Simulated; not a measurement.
# Monolayer of PdS2, 3 atoms, biaxial strain -4.0 %

Wanted: energy and frontier levels of the defect-free cell (PBEsol, HSE06 and r²SCAN).

Program: an electronic-structure code, PAW, plane waves. These are calculated values, not measurements.

## (1) The system as built

3 atoms (1 Pd, 2 S); a = 3.365 Å, b = 3.365 Å, c = 18.000 Å, α = 90.00°, β = 90.00°, γ = 120.00°.

Plan of the steps: (2) PBEsol relaxation at a 9×9×1 mesh, on 1 × NVIDIA GB300 Max-Q with 8 threads of Arm Neoverse-V2; (3) HSE06 single point at a 6×6×1 mesh, on 1 × NVIDIA GB300 Max-Q with 8 threads of Arm Neoverse-V2; (4) r²SCAN single point at a 6×6×1 mesh, on 1 × NVIDIA GB300 Max-Q with 8 threads of Arm Neoverse-V2.

## (2) Relaxation of the positions (PBEsol)

Input file in.yaml:

```yaml
crystal:
  lattice:
    - [3.365058, 0.000000, 0.000000]
    - [-1.682529, 2.914226, 0.000000]
    - [0.000000, 0.000000, 18.000000]
  atoms:
    - { symbol: Pd, position: [0.000000, 0.000000, 0.500000] }
    - { symbol: S, position: [0.333333, 0.666667, 0.568223] }
    - { symbol: S, position: [0.666667, 0.333333, 0.431777] }
kpoints:
  mp_grid: { grid: [9, 9, 1] }
hamiltonian:
  xc: pbesol
scf:
  occupations: { method: fermi_dirac, width: 0.01 }
relax:
  f_tol: 0.03
  max_steps: 80
  escape_saddle: false
  adjacent_minimum: "off"
output:
  forces: true
  eigenvalues: true
  populations: true
```

Run with:

```console
> dft run in.yaml --threads 8 --pin off --max-ram 118750MiB --runs-dir r --events-out ev --progress --plain --backend cuda --devices 0,
```

From the report of the run (the log itself wasn't saved):

```csv
item,value
plane waves,3517
k points,12
bands,19
electrons,30
SCF iterations of the last step,6
free energy (eV),-8677.0152
E at zero smearing (eV),-8677.0152
Fermi energy (eV),-0.756
largest force (eV/Å),0.003 on atom 2
```

Run time: 2.3 s. Hardware: 1 × NVIDIA GB300 Max-Q with 8 threads of Arm Neoverse-V2, shared host; peak host memory 1.3 GiB.

The walk:

```
accepted step  energy change (eV)  largest force component (eV/Å)  SCF cycles
            1               0.000                           1.179           6
            2              -0.101                           0.105           6
            3              -0.102                           0.003           6
```

Largest shifts, less the median shift:

```
atom  shift (Å)     dx     dy      dz
  S3      0.088  0.000  0.000  -0.088
  S2      0.088  0.000  0.000   0.088
 Pd1      0.000  0.000  0.000   0.000
```

At a 9×9×1 mesh the filled levels end at -1.215 eV and the empty ones begin at -0.292 eV, a spacing of 0.92 eV.

The top filled level lies 5.98 eV and the lowest empty level 5.06 eV below the vacuum level.

## (3) Single point with HSE06

Input file in.yaml:

```yaml
crystal:
  lattice:
    - [3.365058, 0.000000, 0.000000]
    - [-1.682529, 2.914226, 0.000000]
    - [0.000000, 0.000000, 18.000000]
  atoms:
    - { symbol: Pd, position: [0.000000, 0.000000, 0.500000] }
    - { symbol: S, position: [0.333333, 0.666667, 0.573129] }
    - { symbol: S, position: [0.666667, 0.333333, 0.426871] }
kpoints:
  mp_grid: { grid: [6, 6, 1] }
hamiltonian:
  xc: hse06
scf:
  occupations: { method: fermi_dirac, width: 0.01 }
output:
  forces: true
  eigenvalues: true
  populations: true
  eigenstates: { kpoints: [[0, 0, 0]], e_range: [-4.0, 4.0], localisation: true }
```

Run with:

```console
> dft run in.yaml --threads 8 --pin off --max-ram 118750MiB --runs-dir r --events-out ev --progress --plain --backend cuda --devices 0,
```

Only the run's report was kept, not its log:

```
                   item            value
            plane waves             3517
               k points                7
                  bands               19
              electrons               30
         SCF iterations               19
   outer exchange loops                3
       free energy (eV)       -8780.7648
E at zero smearing (eV)       -8780.7648
      Fermi energy (eV)           -0.743
   largest force (eV/Å)  0.016 on atom 2
```

Run time: 4.4 s. Hardware: 1 × NVIDIA GB300 Max-Q with 8 threads of Arm Neoverse-V2, shared host; peak host memory 2.1 GiB.

At a 6×6×1 mesh the filled levels end at -1.661 eV and the empty ones begin at 0.194 eV, a spacing of 1.85 eV.

The largest force by HSE06 is only 0.02 eV/Å (on S2), so the positions lie close to this level's own in this cell.

Planar mean of the electrostatic potential energy along c, from the vacuum level:

```json
{"z (Å)": "0.00", "v (eV)": "0.00"}
{"z (Å)": "0.29", "v (eV)": "0.00"}
{"z (Å)": "0.58", "v (eV)": "0.00"}
{"z (Å)": "0.86", "v (eV)": "0.00"}
{"z (Å)": "1.15", "v (eV)": "0.00"}
{"z (Å)": "1.58", "v (eV)": "0.00"}
{"z (Å)": "1.87", "v (eV)": "0.00"}
{"z (Å)": "2.16", "v (eV)": "0.00"}
{"z (Å)": "2.45", "v (eV)": "0.00"}
{"z (Å)": "2.74", "v (eV)": "0.00"}
{"z (Å)": "3.02", "v (eV)": "0.00"}
{"z (Å)": "3.31", "v (eV)": "0.00"}
{"z (Å)": "3.60", "v (eV)": "0.00"}
{"z (Å)": "3.89", "v (eV)": "0.00"}
{"z (Å)": "4.18", "v (eV)": "0.00"}
{"z (Å)": "4.61", "v (eV)": "0.00"}
{"z (Å)": "4.90", "v (eV)": "-0.01"}
{"z (Å)": "5.18", "v (eV)": "-0.02"}
{"z (Å)": "5.47", "v (eV)": "-0.05"}
{"z (Å)": "5.76", "v (eV)": "-0.11"}
{"z (Å)": "6.05", "v (eV)": "-0.28"}
{"z (Å)": "6.34", "v (eV)": "-0.68"}
{"z (Å)": "6.62", "v (eV)": "-1.69"}
{"z (Å)": "6.91", "v (eV)": "-4.26"}
{"z (Å)": "7.20", "v (eV)": "-8.90"}
{"z (Å)": "7.63", "v (eV)": "-12.52"}
{"z (Å)": "7.92", "v (eV)": "-13.12"}
{"z (Å)": "8.21", "v (eV)": "-13.36"}
{"z (Å)": "8.50", "v (eV)": "-14.56"}
{"z (Å)": "8.78", "v (eV)": "-17.31"}
{"z (Å)": "9.07", "v (eV)": "-18.16"}
{"z (Å)": "9.36", "v (eV)": "-15.91"}
{"z (Å)": "9.65", "v (eV)": "-13.73"}
{"z (Å)": "9.94", "v (eV)": "-13.20"}
{"z (Å)": "10.22", "v (eV)": "-12.91"}
{"z (Å)": "10.66", "v (eV)": "-10.72"}
{"z (Å)": "10.94", "v (eV)": "-6.53"}
{"z (Å)": "11.23", "v (eV)": "-2.66"}
{"z (Å)": "11.52", "v (eV)": "-1.07"}
{"z (Å)": "11.81", "v (eV)": "-0.43"}
{"z (Å)": "12.10", "v (eV)": "-0.18"}
{"z (Å)": "12.38", "v (eV)": "-0.07"}
{"z (Å)": "12.67", "v (eV)": "-0.03"}
{"z (Å)": "12.96", "v (eV)": "-0.01"}
{"z (Å)": "13.25", "v (eV)": "-0.01"}
{"z (Å)": "13.68", "v (eV)": "0.00"}
{"z (Å)": "13.97", "v (eV)": "0.00"}
{"z (Å)": "14.26", "v (eV)": "0.00"}
{"z (Å)": "14.54", "v (eV)": "0.00"}
{"z (Å)": "14.83", "v (eV)": "0.00"}
{"z (Å)": "15.12", "v (eV)": "0.00"}
{"z (Å)": "15.41", "v (eV)": "0.00"}
{"z (Å)": "15.70", "v (eV)": "0.00"}
{"z (Å)": "15.98", "v (eV)": "0.00"}
{"z (Å)": "16.27", "v (eV)": "0.00"}
{"z (Å)": "16.70", "v (eV)": "0.00"}
{"z (Å)": "16.99", "v (eV)": "0.00"}
{"z (Å)": "17.28", "v (eV)": "0.00"}
{"z (Å)": "17.57", "v (eV)": "0.00"}
{"z (Å)": "17.86", "v (eV)": "0.00"}
```

The top filled level lies 6.45 eV and the lowest empty level 4.59 eV below the vacuum level.

## (4) Single point with r²SCAN

Edit in.yaml of step 3 so:

```diff
@@ -12,3 +12,3 @@
 hamiltonian:
-  xc: hse06
+  xc: r2scan
 scf:
```

Run with:

```console
> dft run in.yaml --threads 8 --pin off --max-ram 118750MiB --runs-dir r --events-out ev --progress --plain --backend cuda --devices 0,
```

Only the run's report was kept, not its log:

```
                   item            value
            plane waves             4469
               k points                7
                  bands               19
              electrons               30
         SCF iterations                8
       free energy (eV)       -8797.9018
E at zero smearing (eV)       -8797.9018
      Fermi energy (eV)           -0.764
   largest force (eV/Å)  0.310 on atom 2
```

It took 1.5 s on 1 × NVIDIA GB300 Max-Q with 8 threads of Arm Neoverse-V2, shared host; peak host memory 1.7 GiB.

At a 6×6×1 mesh the filled levels end at -1.462 eV and the empty ones begin at -0.048 eV, a spacing of 1.41 eV.

The largest force by r²SCAN is 0.31 eV/Å, on S2: the geometry is not this level's minimum.

The top filled level lies 6.26 eV and the lowest empty level 4.84 eV below the vacuum level.

## (5) Summary of results

| level | time | k points | top filled to lowest empty (eV) | top filled below vacuum (eV) | energy (eV/atom) |
| --- | --- | --- | --- | --- | --- |
| PBEsol, relaxation | 2.3 s (GPU) | 9×9×1 | 0.92 | 5.98 | -2892.3384 |
| HSE06 | 4.4 s (GPU) | 6×6×1 | 1.85 | 6.45 | -2926.9216 |
| r²SCAN | 1.5 s (GPU) | 6×6×1 | 1.41 | 6.26 | -2932.6339 |

```
     quantity                             value
   relaxation  3 recorded steps, 0.10 eV gained
largest shift      0.09 Å (S3 and others alike)
```

**What this shows.** Relaxation gains 0.10 eV, with shifts up to 0.09 Å (S3 and others alike). At the same k points, r²SCAN gives a spacing 0.44 eV smaller than the 1.85 eV of HSE06. Rows on different k points differ by sampling as well as by level.
